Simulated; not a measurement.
# B: what a guessed cell relaxes into, part 3 of 4

Aim: relax a trial structure of B and see where it ends, then test the end with a random kick.

DFT PBE, scalar-relativistic, plane waves, PAW. The steps go on from the part before.

### Step 6. Kick test: the unmoved cell on a coarse mesh

Input file input.yaml:

```yaml
crystal:
  lattice:
    - [3.646247597, 0.0, 0.0]
    - [0.0, 1.8231237985, 0.0]
    - [0.0, 0.0, 26.41334848]
  atoms:
    - { symbol: B, position: [0.0, 0.0, 0.3359955003] }
    - { symbol: B, position: [0.5, 0.0, 0.3359955003] }
    - { symbol: B, position: [0.0, 0.0, 0.2697588217] }
    - { symbol: B, position: [0.5, 0.0, 0.2697588217] }
  periodic: [true, true, false]
basis:
  ecutwfc: 420
kpoints:
  mp_grid: { grid: [6, 12, 1] }
hamiltonian:
  xc: pbe
scf:
  occupations: { method: gaussian, width: 0.2 }
  lower_state_search: "off"
output:
  forces: true
  stress: true
  eigenvalues: true
```

Started as:

```bash
dft run input.yaml --threads 1 --pin off --max-ram 2048MiB --backend cpu --events-out ev --progress --plain --runs-dir out
```

The program printed (excerpt; [...] marks lines left out):

```text
Warning: RAYON_NUM_THREADS=1 ignored (pool sized by the plan → 1); use --threads N
[...]
Pseudopotentials: kind: paw
Pseudopotential: B, paw, valence charge 3, recommended cutoff 420 eV (normal), B.paw
Functional definition: PBE
[...]
Crystal: 4 atoms, lattice volume = 175.584 Å³
Basis set: ecut = 420 eV, 3363 PW (Γ), exchange–correlation on 50×30×360 points (8 copies of the dense FFT grid, shifted against one another)
[...]
  atom   3  B      0.00000000    -0.00000000    -0.21717914
  atom   4  B      0.00000000    -0.00000000    -0.21717914
[...]
--- 2D stress c σ (N/m, compression-positive) ---
       -0.845028       0.000000       0.000000
       -0.000000      -0.845032       0.000000
        0.000000       0.000000       0.000000
  P = ½ c Tr σ = -0.8450 N/m
--- Band table (eV; the first three rows and the last of 28) ---
  k-point 0: bands = ["-20.0783", "-15.0093", "-12.4516", "-10.2499", "-9.9890", "-8.6880", "-4.4121", "-2.4575", "-2.0528", "-0.3534"]
[...]
```

It took 3.6 s on 1 thread of AMD EPYC 7R13 (Zen 3), shared host; peak memory 0.41 GiB.

The cell holds 4 atoms, 2 times the relaxed one.

### Step 7. Kicked and relaxed without symmetry

Atoms are moved at random (σ = 0.15 Å a coordinate) and the cell is strained at random (σ = 1.5 % a component).

Input file input.yaml:

```yaml
crystal:
  lattice:
    - [3.5974115704, -0.0227013433, 0.0]
    - [-0.0113506717, 1.8303367134, 0.0]
    - [0.0, 0.0, 26.41334848]
  atoms:
    - { symbol: B, position: [0.0585145148, 0.0294880259, 0.3392572155] }
    - { symbol: B, position: [0.4505365498, -0.0832970067, 0.3320587868] }
    - { symbol: B, position: [0.0112860217, -0.0432595917, 0.2687047515] }
    - { symbol: B, position: [0.4796629136, 0.0970685725, 0.2714878902] }
  periodic: [true, true, false]
basis:
  ecutwfc: 420
kpoints:
  mp_grid: { grid: [6, 12, 1] }
hamiltonian:
  xc: pbe
scf:
  occupations: { method: gaussian, width: 0.2 }
  lower_state_search: "off"
output:
  forces: true
  stress: true
  eigenvalues: true
relax:
  adjacent_minimum: "off"
  f_tol: 0.025
  max_steps: 60
  cell: { stress_2d_tol: 0.08 }
```

Started as:

```bash
dft run input.yaml --threads 1 --pin off --max-ram 2048MiB --backend cpu --events-out ev --progress --plain --runs-dir out
```

The program printed:

```text
Warning: crystal.periodic: the lattice vector that does not repeat stood 0.000° off the slab's normal, 26.413 Å along it as the deck builds it. The run solves the slab on a vector along the normal, 27.527 Å long, with every atom where it was (on the deck's vector they left 24.55 Å outside them, and the widest stretch free of ions among them is 1.60 Å). A fractional position that the run reports is one of the run's cell, which starts as this one, and not of the deck's: it goes into a deck with that cell's vectors. The slab on that cell runs as it stands in a deck that lists each atom with its symbol and moment, types crystal.periodic and leaves out crystal.checkpoint, crystal.saddle_side, crystal.structure_sha256, crystal.space_group, crystal.setting, crystal.reduce_to_primitive, crystal.supercell, crystal.defects and each atom's wyckoff. Where those keys changed the vectors of the plane, lay the indices of each lattice_plane and lattice_line anew on these rows. Along the normal they count this vector already. An outside_sphere can name other atoms there (type this run's as sites). In the order of the run's atom list the slab is: crystal.lattice: [[3.5974115704, -0.0227013433, 0.0], [-0.0113506717, 1.8303367134, 0.0], [-0.0, -0.0, 27.527053635509308]]; position: [0.05851451480000001, 0.0294880259, 0.32553135457245463]; position: [0.4505365498, -0.0832970067, 0.31862416398536386]; position: [0.011286021700000001, -0.0432595917, 0.25783334219416126]; position: [0.4796629136, 0.0970685725, 0.2605038790894157];
Warning: RAYON_NUM_THREADS=1 ignored (pool sized by the plan → 1); use --threads N
crystal.periodic: the lattice vector that does not repeat stood 0.000° off the slab's normal, 26.413 Å along it as the deck builds it. The run solves the slab on a vector along the normal, 27.527 Å long, with every atom where it was (on the deck's vector they left 24.55 Å outside them, and the widest stretch free of ions among them is 1.60 Å). A fractional position that the run reports is one of the run's cell, which starts as this one, and not of the deck's: it goes into a deck with that cell's vectors. The slab on that cell runs as it stands in a deck that lists each atom with its symbol and moment, types crystal.periodic and leaves out crystal.checkpoint, crystal.saddle_side, crystal.structure_sha256, crystal.space_group, crystal.setting, crystal.reduce_to_primitive, crystal.supercell, crystal.defects and each atom's wyckoff. Where those keys changed the vectors of the plane, lay the indices of each lattice_plane and lattice_line anew on these rows. Along the normal they count this vector already. An outside_sphere can name other atoms there (type this run's as sites). In the order of the run's atom list the slab is: crystal.lattice: [[3.5974115704, -0.0227013433, 0.0], [-0.0113506717, 1.8303367134, 0.0], [-0.0, -0.0, 27.527053635509308]]; position: [0.05851451480000001, 0.0294880259, 0.32553135457245463]; position: [0.4505365498, -0.0832970067, 0.31862416398536386]; position: [0.011286021700000001, -0.0432595917, 0.25783334219416126]; position: [0.4796629136, 0.0970685725, 0.2605038790894157];
[... 8 set-up lines as earlier in the session ...]
Crystal: 4 atoms, lattice volume = 181.244 Å³
Basis set: ecut = 420 eV, 3473 PW (Γ), exchange–correlation on 50×30×384 points (8 copies of the dense FFT grid, shifted against one another)
Bands: 10, of which v1, the nominal top of the filled ones, is band 6 counted from 1 (5 counted from 0)
Symmetry: 1 space group operations
Space group: P1 (ITA 1), of the structure as read, at distance tolerance 5.7e-5 Å
k-points: 38 of 72 (time reversal used)
[... 6 set-up lines as earlier in the session ...]
SCF iter   1: F=—  HF=-617.572340 eV  |F-HF|=—  |Δ(HF+E_count)|=         —  Δρ=4.83e-3  dr2=9.85e-2  ethr=1.77e-3  ⟨swp⟩=9.4  Hψ=4087  notcnv=0
preconditioner: auto → LDOS  [metal: Δε(μ)=0.084 eV  Ē_g=9.620 eV  σ=0.200 eV  W_gap=0.23  n_scr=14 (ndim 8)  ℏωp=9.6 eV  f_vac=0.756  D(μ)=1.17/eV (n_scr^D=8)  β→1.0]
SCF iter   2: F=—  HF=-617.565849 eV  |F-HF|=—  |Δ(HF+E_count)|=   6.49e-3  Δρ=1.46e-3  dr2=4.09e-3  ethr=8.21e-4  ⟨swp⟩=2.4  Hψ=899  notcnv=0
SCF iter   3: F=—  HF=-617.565251 eV  |F-HF|=—  |Δ(HF+E_count)|=   5.98e-4  Δρ=5.55e-4  dr2=8.11e-4  ethr=3.41e-5  ⟨swp⟩=3.5  Hψ=831  notcnv=0
SCF iter   4: F=—  HF=-617.565035 eV  |F-HF|=—  |Δ(HF+E_count)|=   2.16e-4  Δρ=6.27e-5  dr2=1.04e-5  ethr=6.75e-6  ⟨swp⟩=2.6  Hψ=641  notcnv=0
SCF iter   5: F=—  HF=-617.565029 eV  |F-HF|=—  |Δ(HF+E_count)|=   5.56e-6  Δρ=2.39e-5  dr2=2.91e-6  ethr=8.67e-8  ⟨swp⟩=3.6  Hψ=887  notcnv=0
SCF iter   6: F=-617.565029 eV  HF=-617.565029 eV  |F-HF|=3.81e-7  |Δ(HF+E_count)|=   5.58e-8  Δρ=5.16e-6  dr2=4.30e-8  ethr=8.33e-10  ⟨swp⟩=11.6  Hψ=3464  notcnv=0
SCF 1 converged in 6 iterations: F = -617.565029 eV  dr2 = 4.30e-8
relax step   1: F+E_penalty+E_count = -617.56502945 eV  Δ(F+E_penalty+E_count) = +0.000e0 eV  max|allowed force component| = 7.996e0 eV/Å  Δτ_max = 0.0000 Å  P = +12.120 N/m  Ω = 181.244 Å³  fix = [c, alpha, beta]  reactions: c +0.000 N/m; alpha +0.000, beta +0.000 N/m/rad  (6 SCF iters, dr2 threshold 1.00e-7 eV, accepted)
[... from here on, the SCF cycles and remarks between the steps are left out ...]
relax step   2: F+E_penalty+E_count = -618.58991187 eV  Δ(F+E_penalty+E_count) = -1.025e0 eV  max|allowed force component| = 3.765e0 eV/Å  Δτ_max = 0.1253 Å  P = +3.597 N/m  Ω = 179.545 Å³  energy of the carried Pulay correction = +5.536e-4 eV  fix = [c, alpha, beta]  reactions: c -0.000 N/m; alpha +0.000, beta -0.000 N/m/rad  (7 SCF iters, dr2 threshold 4.00e-7 eV, accepted)
relax step   3: F+E_penalty+E_count = -619.17164376 eV  Δ(F+E_penalty+E_count) = -5.817e-1 eV  max|allowed force component| = 1.638e0 eV/Å  Δτ_max = 0.1523 Å  P = +3.366 N/m  Ω = 170.929 Å³  energy of the carried Pulay correction = +3.444e-3 eV  fix = [c, alpha, beta]  reactions: c -0.000 N/m; alpha -0.000, beta -0.000 N/m/rad  (7 SCF iters, dr2 threshold 4.00e-7 eV, accepted)
relax step   4: F+E_penalty+E_count = -619.50865386 eV  Δ(F+E_penalty+E_count) = -3.370e-1 eV  max|allowed force component| = 8.118e-1 eV/Å  Δτ_max = 0.1256 Å  P = +5.358 N/m  Ω = 164.369 Å³  energy of the carried Pulay correction = +5.741e-3 eV  fix = [c, alpha, beta]  reactions: c -0.000 N/m; alpha -0.000, beta -0.000 N/m/rad  (8 SCF iters, dr2 threshold 4.00e-7 eV, accepted)
relax step   5: F+E_penalty+E_count = -619.51619913 eV  Δ(F+E_penalty+E_count) = -7.545e-3 eV  max|allowed force component| = 1.185e0 eV/Å  Δτ_max = 0.1306 Å  P = +9.908 N/m  Ω = 163.340 Å³  energy of the carried Pulay correction = +6.109e-3 eV  fix = [c, alpha, beta]  reactions: c -0.000 N/m; alpha -0.000, beta -0.000 N/m/rad  (7 SCF iters, dr2 threshold 4.00e-7 eV, accepted)
relax step   6: F+E_penalty+E_count = -619.90138555 eV  Δ(F+E_penalty+E_count) = -3.852e-1 eV  max|allowed force component| = 1.048e0 eV/Å  Δτ_max = 0.2000 Å  P = -1.579 N/m  Ω = 171.213 Å³  energy of the carried Pulay correction = +3.346e-3 eV  fix = [c, alpha, beta]  reactions: c -0.000 N/m; alpha +0.000, beta +0.000 N/m/rad  (7 SCF iters, dr2 threshold 4.00e-7 eV, accepted)
relax step   7: F+E_penalty+E_count = -620.06422997 eV  Δ(F+E_penalty+E_count) = -1.628e-1 eV  max|allowed force component| = 9.451e-1 eV/Å  Δτ_max = 0.1940 Å  P = -4.220 N/m  Ω = 175.614 Å³  energy of the carried Pulay correction = +1.855e-3 eV  fix = [c, alpha, beta]  reactions: c +0.000 N/m; alpha +0.000, beta +0.000 N/m/rad  (7 SCF iters, dr2 threshold 4.00e-7 eV, accepted)
relax step   8: F+E_penalty+E_count = -620.40529237 eV  Δ(F+E_penalty+E_count) = -3.411e-1 eV  max|allowed force component| = 5.139e-1 eV/Å  Δτ_max = 0.2000 Å  P = -3.016 N/m  Ω = 174.974 Å³  energy of the carried Pulay correction = +2.069e-3 eV  fix = [c, alpha, beta]  reactions: c +0.000 N/m; alpha +0.000, beta +0.000 N/m/rad  (7 SCF iters, dr2 threshold 4.00e-7 eV, accepted)
relax step   9: F+E_penalty+E_count = -620.77420608 eV  Δ(F+E_penalty+E_count) = -3.689e-1 eV  max|allowed force component| = 9.537e-1 eV/Å  Δτ_max = 0.1210 Å  P = +2.609 N/m  Ω = 171.664 Å³  energy of the carried Pulay correction = +3.191e-3 eV  fix = [c, alpha, beta]  reactions: c +0.000 N/m; alpha +0.000, beta +0.000 N/m/rad  (8 SCF iters, dr2 threshold 4.00e-7 eV, accepted)
relax step  10: F+E_penalty+E_count = -621.24690862 eV  Δ(F+E_penalty+E_count) = -4.727e-1 eV  max|allowed force component| = 1.045e0 eV/Å  Δτ_max = 0.1811 Å  P = +10.817 N/m  Ω = 170.143 Å³  energy of the carried Pulay correction = +3.714e-3 eV  fix = [c, alpha, beta]  reactions: c -0.000 N/m; alpha -0.000, beta -0.000 N/m/rad  (9 SCF iters, dr2 threshold 4.00e-7 eV, accepted)
relax step  11: F+E_penalty+E_count = -621.38752971 eV  Δ(F+E_penalty+E_count) = -1.406e-1 eV  max|allowed force component| = 9.070e-1 eV/Å  Δτ_max = 0.1220 Å  P = +3.555 N/m  Ω = 178.028 Å³  energy of the carried Pulay correction = +1.052e-3 eV  fix = [c, alpha, beta]  reactions: c +0.000 N/m; alpha +0.000, beta -0.000 N/m/rad  (8 SCF iters, dr2 threshold 4.00e-7 eV, accepted)
relax step  12: F+E_penalty+E_count = -621.48759089 eV  Δ(F+E_penalty+E_count) = -1.001e-1 eV  max|allowed force component| = 6.797e-1 eV/Å  Δτ_max = 0.0993 Å  P = -2.465 N/m  Ω = 186.221 Å³  energy of the carried Pulay correction = -1.592e-3 eV  fix = [c, alpha, beta]  reactions: c +0.000 N/m; alpha +0.000, beta +0.000 N/m/rad  (8 SCF iters, dr2 threshold 4.00e-7 eV, accepted)
relax step  13: F+E_penalty+E_count = -621.55917627 eV  Δ(F+E_penalty+E_count) = -7.159e-2 eV  max|allowed force component| = 2.376e-1 eV/Å  Δτ_max = 0.0477 Å  P = +1.128 N/m  Ω = 185.123 Å³  energy of the carried Pulay correction = -1.245e-3 eV  fix = [c, alpha, beta]  reactions: c +0.000 N/m; alpha +0.000, beta -0.000 N/m/rad  (7 SCF iters, dr2 threshold 4.00e-7 eV, accepted)
relax step  14: F+E_penalty+E_count = -621.58002951 eV  Δ(F+E_penalty+E_count) = -2.085e-2 eV  max|allowed force component| = 1.853e-1 eV/Å  Δτ_max = 0.0367 Å  P = +0.554 N/m  Ω = 187.501 Å³  energy of the carried Pulay correction = -1.995e-3 eV  fix = [c, alpha, beta]  reactions: c +0.000 N/m; alpha +0.000, beta -0.000 N/m/rad  (9 SCF iters, dr2 threshold 4.00e-7 eV, accepted)
relax step  15: F+E_penalty+E_count = -621.55561235 eV  Δ(F+E_penalty+E_count) = +2.442e-2 eV  max|allowed force component| = 3.414e-1 eV/Å  Δτ_max = 0.0590 Å  P = -0.685 N/m  Ω = 191.770 Å³  energy of the carried Pulay correction = -3.318e-3 eV  fix = [c, alpha, beta]  (8 SCF iters, dr2 threshold 4.00e-7 eV, rejected (line search))
relax step  16: F+E_penalty+E_count = -621.58639841 eV  Δ(F+E_penalty+E_count) = -6.369e-3 eV  max|allowed force component| = 5.323e-2 eV/Å  Δτ_max = 0.0245 Å  P = -0.178 N/m  Ω = 188.928 Å³  energy of the carried Pulay correction = -2.440e-3 eV  fix = [c, alpha, beta]  reactions: c -0.000 N/m; alpha -0.000, beta -0.000 N/m/rad  (10 SCF iters, accepted)
relax step  17: F+E_penalty+E_count = -621.58702998 eV  Δ(F+E_penalty+E_count) = -6.316e-4 eV  max|allowed force component| = 1.565e-2 eV/Å  Δτ_max = 0.0040 Å  P = -0.092 N/m  Ω = 188.587 Å³  energy of the carried Pulay correction = -2.334e-3 eV  fix = [c, alpha, beta]  reactions: c +0.000 N/m; alpha +0.000, beta +0.000 N/m/rad  (6 SCF iters, dr2 threshold 4.00e-7 eV, accepted)
relax step  18: F+E_penalty+E_count = -621.58708115 eV  Δ(F+E_penalty+E_count) = -5.117e-5 eV  max|allowed force component| = 7.666e-3 eV/Å  Δτ_max = 0.0008 Å  P = +0.000 N/m  Ω = 188.572 Å³  energy of the carried Pulay correction = -2.329e-3 eV  fix = [c, alpha, beta]  reactions: c +0.000 N/m; alpha -0.000, beta -0.000 N/m/rad  (4 SCF iters, dr2 threshold 1.17e-7 eV, accepted)
relax step  19: F+E_penalty+E_count = -621.68289456 eV  Δ(F+E_penalty+E_count) = -9.581e-2 eV  max|allowed force component| = 1.245e-2 eV/Å  Δτ_max = 0.0000 Å  P = +1.114 N/m  Ω = 188.572 Å³  fix = [c, alpha, beta]  reactions: c +0.000 N/m; alpha +0.000, beta +0.000 N/m/rad  stress off target by 2.25e0 N/m on what of the cell is left free  SCF on the basis re-selected at this cell (its energy is not comparable with the rows above)  (7 SCF iters)
relax step  20: F+E_penalty+E_count = -621.68790511 eV  Δ(F+E_penalty+E_count) = -5.011e-3 eV  max|allowed force component| = 1.517e-2 eV/Å  Δτ_max = 0.0081 Å  P = -0.254 N/m  Ω = 191.272 Å³  energy of the carried Pulay correction = -1.042e-3 eV  fix = [c, alpha, beta]  reactions: c +0.000 N/m; alpha -0.000, beta +0.000 N/m/rad  (7 SCF iters, dr2 threshold 4.00e-7 eV, accepted)
relax step  21: F+E_penalty+E_count = -621.68836489 eV  Δ(F+E_penalty+E_count) = -4.598e-4 eV  max|allowed force component| = 3.825e-3 eV/Å  Δτ_max = 0.0036 Å  P = -0.022 N/m  Ω = 190.873 Å³  energy of the carried Pulay correction = -8.797e-4 eV  fix = [c, alpha, beta]  reactions: c +0.000 N/m; alpha -0.000, beta -0.000 N/m/rad  (5 SCF iters, dr2 threshold 3.02e-7 eV, accepted)
relax step  22: F+E_penalty+E_count = -621.68928055 eV  Δ(F+E_penalty+E_count) = -9.157e-4 eV  max|allowed force component| = 3.606e-3 eV/Å  Δτ_max = 0.0000 Å  P = -0.021 N/m  Ω = 190.873 Å³  fix = [c, alpha, beta]  reactions: c +0.000 N/m; alpha -0.000, beta -0.000 N/m/rad  stress off target by 3.82e-2 N/m on what of the cell is left free  SCF on the basis re-selected at this cell (its energy is not comparable with the rows above)  (4 SCF iters)
basis re-selected at this cell: Δ(F+E_penalty+E_count) = -9.157e-4 eV, ΔP = +0.001 N/m vs the last step (what re-selecting the basis moved, of the pressure what is left beyond the Pulay correction that the steps carried, after the strain that the cell walked since its last selection, with what the two solves' SCF thresholds leave and, on support functions, any second-order correction that the steps lacked; it is no measure of the basis error at this ecutwfc). This SCF's stress stands 3.82e-2 N/m from its target on what of the cell is left free (relax.cell.stress_2d_tol is 8.00e-2 N/m) and its largest allowed force component is 3.61e-3 eV/Å (relax.f_tol is 2.50e-2 eV/Å): within both
SCF converged after 4 iterations
Free energy (F): -621.689281 eV
Harris-Foulkes:  -621.689281 eV  (|F-HF|=1.71e-9)
Internal energy: -621.680339 eV  (E = F + TS)
E sigma→0 (E₀):  -621.684810 eV
Entropy (-TS):   -0.008941 eV (-2.235 meV/atom)
Fermi energy:    -5.099624 eV
--- Per-component energies (eV) ---
  E_band       = -136.982436
  E_kinetic    = 191.581734
  E_local      = -10925.415339  (includes V_loc(G=0)·N_el)
  E_nonlocal   = 48.130363
  E_hartree    = 5355.090700
  E_xc         = -127.259876
  E_vxc        = -150.774076  (∫ρ·V_xc dr)
  E_paw        = -314.386666  (= ΣΔE_a)
  E_vpaw       = -10.686259  (= ΣTr[D̂ρ^β])
  E_aug_tail   = -0.000011  (compensation charges beyond the density's cutoff)
  E_ewald      = 5150.578756
  E_smearing   = -0.008941  (= −TS)
  E_closure    = 0.000000  (closes the sum)
  Σ components = -621.689281   (vs F -621.689281, Δ=0.00e0)
--- Forces (eV/Å), atoms counted from 1 ---
  atom   1  B     -0.00290122    -0.00088592    -0.00114695
  atom   2  B      0.00163581    -0.00084373    -0.00341043
  atom   3  B      0.00360602     0.00073414     0.00355338
  atom   4  B     -0.00234061     0.00099551     0.00100392
  max |Σ_I F_I| component: 8.97e-8 eV/Å
--- 2D stress c σ (N/m, compression-positive) ---
       -0.004401       0.007078      -0.000000
        0.007079      -0.036750       0.000000
       -0.000000       0.000000      -0.000000
  P = ½ c Tr σ = -0.0206 N/m
--- Band table (eV; the first three rows and the last of 38) ---
  k-point 0: bands = ["-20.9476", "-14.8419", "-10.2790", "-9.4672", "-8.8712", "-1.7422 (-1.7422°)", "-0.8011 (-0.8011°)", "-0.3699 (-0.3750°)", "0.2916", "0.5491"]
  k-point 1: bands = ["-20.7778", "-14.6857", "-10.1193", "-9.7592", "-8.5161", "-2.1365", "-1.5667 (-1.5667°)", "-0.4689 (-0.4691°)", "-0.0584", "0.5047"]
  k-point 2: bands = ["-20.2691", "-14.2201", "-10.1737", "-9.5840", "-8.0470", "-4.5859", "-2.0445", "-0.9760 (-0.9760°)", "0.5090", "1.1262"]
  k-point 37: bands = ["-15.2339", "-14.6726", "-9.8153", "-9.5394", "-9.3064", "-8.6803", "-4.9612", "-1.5922", "-0.2705", "0.7773"]
  ° read free of the cell's end (the report's vacuum.weakly_bound_levels)
--- Relaxed structure (20 steps of the walk, 19 accepted, 2 SCFs on fresh bases) ---
  F+E_penalty+E_count = -621.68928055 eV   max|allowed force component| = 3.606e-3 eV/Å   (the final SCF, on the basis selected at the relaxed cell)
  cell:  # Å, volume = 190.8734 Å³
    - [3.0731338146184646, -0.72450512881739, -3.017900253221784e-113]
    - [-0.36353997448365916, 2.3420446150661034, 3.040444482034096e-113]
    - [-2.2805026109637376e-112, 4.558485078588189e-112, 27.527053635509308]
  atoms:
    - { symbol: B, position: [0.14459201027871008, 0.0720341650473234, 0.321221348702744] }
    - { symbol: B, position: [0.5731630111243498, -0.21427197200416823, 0.32040166282124033] }
    - { symbol: B, position: [-0.14459874749645463, -0.07203152378734512, 0.260018537534904] }
    - { symbol: B, position: [0.42684372599339493, 0.21426933074419008, 0.2608511907825074] }
```

It took 3.3 min on 1 thread of AMD EPYC 7R13 (Zen 3), shared host; peak memory 0.47 GiB.

Step by step:

```
step  energy from step 1 (eV/cell)  largest force component (eV/Å)  area (Å²)
   1                        0.0000                          7.9959      6.584
   2                       -1.0249                          3.7649      6.522
   3                       -1.6066                          1.6382      6.209
   4                       -1.9436                          0.8118      5.971
   5                       -1.9512                          1.1854      5.934
   6                       -2.3364                          1.0475      6.220
   7                       -2.4992                          0.9451      6.380
   8                       -2.8403                          0.5139      6.356
   9                       -3.2092                          0.9537      6.236
  10                       -3.6819                          1.0451      6.181
  11                       -3.8225                          0.9070      6.467
  12                       -3.9226                          0.6797      6.765
  13                       -3.9941                          0.2376      6.725
  14                       -4.0150                          0.1853      6.812
  15                       -3.9906                          0.3414      6.967
  16                       -4.0214                          0.0532      6.863
  17                       -4.0220                          0.0157      6.851
  18                       -4.0221                          0.0077      6.850
  19                       -4.1179                          0.0125      6.850
  20                       -4.1229                          0.0152      6.949
  21                       -4.1233                          0.0038      6.934
  22                       -4.1243                          0.0036      6.934
```

Step 1 is the start. The plane-wave basis is chosen anew at steps 19, 22, where the geometry repeats and the energy can jump. Not accepted: step 15. The program itself set the box along c to 27.5 Å, to cut off the images.

```
                                            before            after
                                 a (Å)       3.597            3.157
                                 b (Å)       1.830            2.370
                                 γ (°)        90.7            112.1
                        area (Å²/atom)        1.65             1.73
thickness between outermost nuclei (Å)        1.86             1.68
                 shortest distance (Å)       1.440            1.672
                           layer group  p1 (No. 1)  c2/m11 (No. 18)
```

Against the unmoved cell on the same mesh the energy changed by -673.7 meV/atom and the area by +4.3 %. The end is relaxed again on a finer mesh, to see whether the gain is real. In a metal a coarse mesh leaves noise of tens of meV/atom between unlike cells.

(Continued in part 4 of 4.)
